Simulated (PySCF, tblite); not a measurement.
# C5H9B2N: geometry, infrared bands and NMR shifts

What infrared bands and NMR shifts should C5H9B2N (`BCBn1cccc1`) show?

Programs: tblite 0.8.0 and PySCF 2.14.0, with density-fitted response routines of our own. Each step states its level of theory. These are calculated values for one molecule in the gas phase, unless marked as measured. Atoms are numbered from 0 throughout.

### Step 1. The molecule as given

17 atoms, charge 0, multiplicity 1; geometry from: force field or distance geometry start.

Bonds of the start (Å): B0–C1 1.59, C1–B2 1.57, B2–N3 1.54, N3–C4 1.36, C4–C5 1.38, C5–C6 1.38, C6–C7 1.38, C7–N3 1.33, B0–H8 1.18, B0–H9 1.19, C1–H10 1.11, C1–H11 1.12, B2–H12 1.17, C4–H13 1.08, C5–H14 1.09, C6–H15 1.08, C7–H16 1.08.

### Step 2. Optimising the geometry with GFN2-xTB

The job: settings as JSON, then the geometry in Å.

```
{"job": {"kind": "relax", "xc": "GFN2-xTB", "basis": "xTB"}, "charge": 0, "multiplicity": 1}
B      2.542400     0.719800     0.588700
C      2.085600    -0.683400    -0.001000
B      0.845100    -0.521500    -0.954300
N     -0.554900    -0.171400    -0.426200
C     -0.910900    -0.010600     0.878500
C     -2.261300     0.282100     0.947200
C     -2.734100     0.291200    -0.349300
C     -1.654800     0.004100    -1.158700
H      2.888600     1.580800    -0.138900
H      2.516500     0.911700     1.759900
H      2.934400    -1.119400    -0.566700
H      1.829000    -1.380800     0.840600
H      0.977600    -0.684900    -2.108500
H     -0.232800    -0.093200     1.712200
H     -2.829200     0.477900     1.852300
H     -3.755100     0.481200    -0.646000
H     -1.693200    -0.071500    -2.239700
```

On the command line:

```bash
> OMP_NUM_THREADS=1 python probes_run.py task.json out
```

This one command runs all jobs of the session in turn.

Standard output:

```text
step      E/eV     max force
  0    -562.59345    3.657
  1    -562.80803    0.762
  2    -562.83777    0.476
  3    -562.87235    0.488
  4    -562.89059    0.394
  5    -562.91028    0.247
  6    -562.91910    0.251
  7    -562.92771    0.269
  8    -562.93389    0.207
  9    -562.93640    0.113
 10    -562.93735    0.078
 11    -562.93811    0.078
 12    -562.93924    0.099
 13    -562.94014    0.087
 14    -562.94089    0.077
 15    -562.94156    0.062
 16    -562.94236    0.080
 17    -562.94330    0.108
 18    -562.94436    0.111
 19    -562.94538    0.089
 20    -562.94622    0.070
 21    -562.94683    0.083
 22    -562.94742    0.087
 23    -562.94826    0.102
 24    -562.94961    0.151
 25    -562.95139    0.153
 26    -562.95305    0.089
 27    -562.95429    0.075
 28    -562.95501    0.069
 29    -562.95557    0.071
 30    -562.95610    0.053
 31    -562.95656    0.045
 32    -562.95697    0.050
 33    -562.95740    0.071
 34    -562.95787    0.064
 35    -562.95834    0.059
 36    -562.95886    0.072
 37    -562.95944    0.075
 38    -562.96011    0.076
 39    -562.96078    0.061
 40    -562.96144    0.061
 41    -562.96203    0.093
 42    -562.96295    0.103
 43    -562.96439    0.075
 44    -562.96520    0.072
 45    -562.96572    0.057
 46    -562.96614    0.048
 47    -562.96670    0.053
 48    -562.96728    0.078
 49    -562.96769    0.056
 50    -562.96801    0.035
 51    -562.96817    0.027
 52    -562.96830    0.029
 53    -562.96847    0.033
 54    -562.96862    0.033
 55    -562.96874    0.023
 56    -562.96884    0.029
 57    -562.96894    0.024
 58    -562.96903    0.023
 59    -562.96910    0.023
 60    -562.96917    0.022
 61    -562.96927    0.033
 62    -562.96946    0.041
 63    -562.96974    0.049
 64    -562.97005    0.051
 65    -562.97032    0.044
 66    -562.97052    0.037
 67    -562.97072    0.057
 68    -562.97092    0.055
 69    -562.97113    0.035
 70    -562.97132    0.029
 71    -562.97141    0.033
 72    -562.97159    0.033
 73    -562.97173    0.031
 74    -562.97183    0.019
 75    -562.97190    0.018
 76    -562.97196    0.018
 77    -562.97202    0.018
 78    -562.97208    0.017
 79    -562.97214    0.020
 80    -562.97220    0.020
 81    -562.97226    0.016
 82    -562.97231    0.013
 83    -562.97235    0.016
 84    -562.97239    0.014
 85    -562.97244    0.017
 86    -562.97251    0.016
 87    -562.97257    0.017
 88    -562.97263    0.019
 89    -562.97269    0.017
 90    -562.97275    0.012
 91    -562.97280    0.013
 92    -562.97282    0.012
 93    -562.97283    0.006
```

Hardware: 1 thread of Arm Neoverse N1, shared host.

Along the way: (not every step is listed)

```csv
step,energy from step 0 (eV),largest force (eV/Å)
0,0.0000,3.6572
1,-0.2146,0.7621
2,-0.2443,0.4764
3,-0.2789,0.4882
4,-0.2971,0.3939
5,-0.3168,0.2467
6,-0.3256,0.2506
7,-0.3343,0.2691
8,-0.3404,0.2074
16,-0.3489,0.0795
24,-0.3562,0.1511
32,-0.3635,0.0504
40,-0.3680,0.0605
48,-0.3738,0.0782
56,-0.3754,0.0286
64,-0.3766,0.0511
72,-0.3781,0.0331
80,-0.3788,0.0202
88,-0.3792,0.0187
89,-0.3792,0.0169
90,-0.3793,0.0123
91,-0.3794,0.0126
92,-0.3794,0.0115
93,-0.3794,0.0059
```

Close pairs (by a distance rule), those that changed most:

```csv
bond,before (Å),after (Å),change (Å)
B2–N3,1.537,1.418,-0.119
N3–C7,1.333,1.382,+0.049
C5–C6,1.380,1.423,+0.043
C1–H11,1.123,1.089,-0.034
C4–C5,1.383,1.356,-0.027
B0–C1,1.589,1.565,-0.024
C6–C7,1.379,1.356,-0.023
C1–H10,1.109,1.089,-0.020
```

The end geometry stands in the next job.

### Step 3. Vibrational analysis with GFN2-xTB

The job: settings as JSON, then the geometry in Å.

```
{"job": {"kind": "ir", "xc": "GFN2-xTB", "basis": "xTB"}, "charge": 0, "multiplicity": 1}
B      2.574111     0.724489     0.472090
C      2.022801    -0.682258     0.065218
B      0.792066    -0.414187    -0.896426
N     -0.509910    -0.173668    -0.389111
C     -0.910318    -0.087180     0.929459
C     -2.240020     0.174209     0.987434
C     -2.708427     0.253766    -0.354363
C     -1.638100     0.040537    -1.158875
H      3.353847     1.270595    -0.208258
H      2.190206     1.255313     1.442429
H      2.769939    -1.258575    -0.478202
H      1.702029    -1.254695     0.934241
H      0.924434    -0.393883    -2.061064
H     -0.204394    -0.207815     1.726094
H     -2.833198     0.298588     1.872271
H     -3.716937     0.446610    -0.663804
H     -1.575128     0.020183    -2.229043
```

Standard output:

```text
mode    cm-1     km/mol
  1      69.4      0.18
  2      79.8      0.25
  3     168.1      0.58
  4     179.0      0.83
  5     211.7      0.40
  6     259.9      0.90
  7     412.8      1.01
  8     573.4      0.58
  9     604.4      1.07
 10     661.0      4.80
 11     718.8     23.49
 12     730.1     11.45
 13     778.0      0.78
 14     789.9     13.97
 15     816.9     93.95
 16     833.0      5.90
 17     833.6      2.02
 18     849.1      0.59
 19     887.4     60.36
 20     961.1     49.27
 21     963.5     21.37
 22    1003.8     62.69
 23    1062.2     18.82
 24    1078.3     74.87
 25    1083.5    174.36
 26    1088.9     48.17
 27    1097.8     27.55
 28    1155.7     41.80
 29    1198.9     25.48
 30    1207.6    120.94
 31    1311.4     13.81
 32    1323.8    256.05
 33    1427.2    220.29
 34    1479.6     38.85
 35    1490.5    105.57
 36    1580.9      0.45
 37    2624.8    147.35
 38    2629.4     87.17
 39    2659.3    162.60
 40    2997.3     28.73
 41    3002.1     40.85
 42    3155.0      2.61
 43    3160.6     32.46
 44    3171.2     49.53
 45    3179.6     17.02
```

Hardware: 1 thread of Arm Neoverse N1, shared host.

Which atoms move in the most intense modes:

```csv
cm⁻¹,km/mol,atoms
817,94.0,"H8 28 %, H9 27 %, B0 22 %"
1084,174.4,"H10 43 %, H16 16 %, H14 10 %"
1208,120.9,"H9 38 %, H8 36 %, B0 20 %"
1324,256.1,"C6 22 %, C5 21 %, N3 19 %, B2 17 %"
1427,220.3,"N3 34 %, C5 16 %, C6 16 %, B2 13 %"
1490,105.6,"H11 18 %, C4 17 %, H10 17 %, C7 17 %"
2625,147.3,H12 80 %
2659,162.6,"H8 58 %, H9 30 %, B0 11 %"
```

### Step 4. NMR shieldings: PBE0/pcSseg-1

Settings changed since step 3:

```diff
@@ -1,2 +1,2 @@
-{"job": {"kind": "ir", "xc": "GFN2-xTB", "basis": "xTB"}, "charge": 0, "multiplicity": 1}
+{"job": {"kind": "nmr", "xc": "PBE0", "basis": "pcSseg-1"}, "charge": 0, "multiplicity": 1}
 B      2.574111     0.724489     0.472090
```

Method: GIAO PBE0/pcSseg-1 NMR shielding, non-relativistic, gas phase.

Standard output:

```text
coarse grid: 14248 points
cycle   1  E = -299.8953015552  dE =  1.203e+00  |g| = 4.312e-01  |ddm| = 3.687e+00
cycle   2  E = -299.8808603686  dE =  1.444e-02  |g| = 5.018e-01  |ddm| = 8.249e-01
cycle   3  E = -299.9438021001  dE = -6.294e-02  |g| = 1.060e-01  |ddm| = 4.763e-01
cycle   4  E = -299.9463300541  dE = -2.528e-03  |g| = 4.235e-02  |ddm| = 1.275e-01
cycle   5  E = -299.9467708627  dE = -4.408e-04  |g| = 6.627e-03  |ddm| = 3.844e-02
cycle   6  E = -299.9467798716  dE = -9.009e-06  |g| = 2.595e-03  |ddm| = 7.090e-03
final grid: 137800 points
cycle   7  E = -299.9892512431  dE = -4.285e-05  |g| = 9.777e-03  |ddm| = 3.945e-02
cycle   8  E = -299.9892384724  dE =  1.277e-05  |g| = 1.261e-02  |ddm| = 1.748e-02
cycle   9  E = -299.9892743789  dE = -3.591e-05  |g| = 1.284e-03  |ddm| = 9.313e-03
cycle  10  E = -299.9892747378  dE = -3.590e-07  |g| = 3.648e-04  |ddm| = 1.158e-03
cycle  11  E = -299.9892747652  dE = -2.737e-08  |g| = 1.294e-04  |ddm| = 3.696e-04
cycle  12  E = -299.9892747694  dE = -4.253e-09  |g| = 3.923e-05  |ddm| = 1.545e-04
cycle  13  E = -299.9892747698  dE = -3.757e-10  |g| = 1.059e-05  |ddm| = 3.714e-05
converged SCF energy = -299.9892747698

GIAO shielding tensors (ppm)
atom      isotropic    diamagn.    paramagn.     s11        s22        s33       span
  0 B       13.990     192.465    -178.474    -62.956    -28.217    133.144    196.101
  1 C      142.541     257.249    -114.708     68.507    159.088    200.027    131.520
  2 B       52.706     194.937    -142.231      0.077     50.436    107.606    107.529
  3 N       34.376     325.408    -291.033    -84.280     -8.316    195.723    280.004
  4 C       58.195     252.536    -194.342    -30.929     67.852    137.661    168.591
  5 C       64.189     257.011    -192.822    -26.034     58.863    159.737    185.771
  6 C       65.405     257.815    -192.410    -23.863     60.255    159.823    183.685
  7 C       52.213     248.401    -196.188    -32.993     65.802    123.831    156.824
  8 H       23.781      29.467      -5.686     16.677     26.686     27.980     11.302
  9 H       23.673      30.195      -6.521     15.681     26.028     29.312     13.631
 10 H       28.435      29.875      -1.440     25.693     27.526     32.088      6.395
 11 H       28.532      33.714      -5.182     24.640     28.811     32.145      7.505
 12 H       25.780      31.835      -6.056     23.595     24.712     29.031      5.436
 13 H       24.137      33.796      -9.659     20.516     24.183     27.711      7.195
 14 H       24.915      31.961      -7.046     22.778     25.345     26.621      3.842
 15 H       25.042      31.058      -6.016     22.967     25.729     26.431      3.464
 16 H       24.741      30.557      -5.815     21.683     25.820     26.721      5.038
```

Run time: 65 s. Hardware: 1 thread of Arm Neoverse N1, shared host; peak memory 0.82 GiB.

Shifts follow as δ = σ(reference) − σ, with reference shieldings (ppm) from runs at the same level and on the same kind of geometry: ¹H TMS 31.72, ¹³C TMS 186.9, ¹⁵N NH3 267.7, ¹¹B BF3·OEt2 100.1. The references are single molecules in the gas phase, so shifts against H2O, NH3, PH3, H3PO4 or CFCl3 are not on the usual liquid scales and can be off by tens of ppm. Atoms listed in one row are averaged.

```csv
atoms,environment,σ (ppm),δ (ppm),δ scaled to CDCl3
"C4, C7",aromatic CH next to a ring nitrogen,55.2,131.7,126.6
"C5, C6",aromatic CH,64.8,122.1,117.3
C1,sp3 CH2 bonded to 2 B,142.5,44.4,41.4
"H8, H9",hydrogen on a boron bonded to C,23.73,7.99,–
"H13, H16",hydrogen on an aromatic CH next to a ring nitrogen,24.44,7.28,6.97
"H14, H15",hydrogen on an aromatic CH,24.98,6.74,6.46
H12,"hydrogen on a boron bonded to C, N",25.78,5.94,–
"H10, H11",hydrogen on an sp3 CH2 bonded to 2 B,28.48,3.23,3.15
B0,"boron bonded to C, 2 H",14.0,86.1,–
B2,"boron bonded to C, N, H",52.7,47.4,–
N3,pyrrole-type ring nitrogen,34.4,233.4,–
```

The scaled column applies a straight-line fit of computed shieldings to shifts measured in CDCl3 (root-mean-square error 0.16 ppm for H, 1.9 ppm for C).

The run also stored atomic charges by several schemes (e):

```csv
atoms,Mulliken,IAO,Hirshfeld,ESP fit
B0,0.13,0.07,0.16,0.38
C1,-0.64,-0.55,-0.21,-0.36
B2,0.37,0.20,0.18,0.17
N3,-0.56,-0.14,-0.06,0.29
"C4, C7",0.14,-0.10,-0.02,-0.34
"C5, C6",-0.15,-0.20,-0.08,-0.18
```

Mayer bond orders: B0–C1 1.02, C1–B2 0.98, B2–N3 1.09, N3–C4 1.07, C4–C5 1.60, C5–C6 1.26, C6–C7 1.60, C7–N3 1.08.

Ring of atoms N3, C4, C5, C6, C7: NICS(0) -9.6, NICS(1) -9.6, NICS(1)zz -25.0 ppm (means of both faces).

The fields below are evaluated on a grid from the run's orbitals.

Frontier orbitals at PBE0/pcSseg-1, with the share of their density that lies nearest to each atom:

```csv
orbital,energy (eV),lies on
HOMO,-6.53,"C4, C7 about 30 % each; C5, C6 about 13 % each"
LUMO,-1.85,"B0 32 %; B2 21 %; H8, H9 about 9 % each"
```

ELF in a plane through or near 8 of the atoms.

Ten even steps from ' ' (0.00) to '@' (1.00):
```
                                                        
                                                        
                                                        
                                      ::--              
                          ++++..    **@@@@%%..          
              ..::::    --@@@@**  ..%%@@@@@@==          
              ..::::    ==@@@@%%++++##@@@@%%..          
              ::--::..  ..%%@@--**%%::--##::            
            ..==##**--..  ::++..++%%..--**              
            ..##@@%%##==..--##%%--..**%%******++..      
            ..++##**##%%--##--..==::++..::@@@@@@==      
              ..--==##--==####**##::%%%%**@@@@@@==      
              ......==--..--======--++**--**%%**..      
                    **@@@@##....##%%##--    ..          
                  ::@@@@@@@@....@@@@@@==                
                  --@@@@@@@@    @@@@@@==                
                    ++@@@@==    --**==                  
                        ..                              
                                                        
                                                        
```
The map spans 12.7 Å across and 9.5 Å up, centred on the molecule. Atoms in the plane (x, y in Å): B2 (-0.8, -1.0), N3 (0.5, -0.4), C4 (0.9, 0.9), C5 (2.2, 1.1), C6 (2.7, -0.2), C7 (1.7, -1.1), H12 (-0.9, -2.1), H14 (2.8, 2.0).

log10 of the density (e/Å³) in the same plane.

Ten even steps from '0' (-4.0) to '9' (1.0):
```
0000000000000000000000000000
0000000000000000000000000000
0000000000000000011111000000
0000000111111222223332100000
0000012233323444445554310000
0000012344434566556775420000
0000123555545777778886421000
0001234566555678889875421000
0001245677655678889875432000
0002345788776788778887643100
0002345778877899878987654100
0001234667779888888877654100
0001234556678777898766543100
0000123445678766787654432000
0000001234677655776543210000
0000000124566544665431100000
0000000012344433443310000000
0000000001222222222100000000
0000000000011000000000000000
0000000000000000000000000000
```
The map spans 12.7 Å across and 9.5 Å up, centred on the molecule. Atoms in the plane (x, y in Å): B2 (-0.8, -1.0), N3 (0.5, -0.4), C4 (0.9, 0.9), C5 (2.2, 1.1), C6 (2.7, -0.2), C7 (1.7, -1.1), H12 (-0.9, -2.1), H14 (2.8, 2.0).

On the surface of density 0.002 e/bohr³ the electrostatic potential runs from -0.75 V near C6 to 1.33 V near B0.

### Step 5. Outcome

```
                                                               quantity                             value
                              strongest single infrared mode (GFN2-xTB)             1324 cm⁻¹, 256 km/mol
                                           zero-point energy (GFN2-xTB)                     82.3 kcal/mol
¹³C shifts against TMS (PBE0/pcSseg-1, means over atoms taken as alike)            131.7, 122.1, 44.4 ppm
 ¹H shifts against TMS (PBE0/pcSseg-1, means over atoms taken as alike)  7.99, 7.28, 6.74, 5.94, 3.23 ppm
                            ¹¹B shifts against BF3·OEt2 (PBE0/pcSseg-1)                    86.1, 47.4 ppm
                                 ¹⁵N shifts against NH3 (PBE0/pcSseg-1)                         233.4 ppm
                                  surface potential, least and greatest                -0.75 V and 1.33 V
```

The optimisation took 93 steps and gained 0.379 eV; among the close pairs (by a distance rule), B2–N3 changed most, from 1.537 to 1.418 Å. No mode is imaginary among the 45: a minimum at this level. The strongest single mode, at 1324 cm⁻¹, has its largest shares on C6, C5, N3 and B2 (the list is cut at 4 atoms). GFN2-xTB is a fitted tight-binding method: band positions and strengths are rough. Its intensities can rank the bands wrongly. At PBE0/pcSseg-1: The widest tensor belongs to N3: span 280 ppm, with a paramagnetic part of -291 ppm. NICS(1)zz of -25 ppm above the planar ring from N3 marks a diatropic (aromatic) ring current. By nearest atom (PBE0/pcSseg-1), the HOMO sits on C4, C7 about 30 % each; C5, C6 about 13 % each and the LUMO on B0 32 %; B2 21 %.
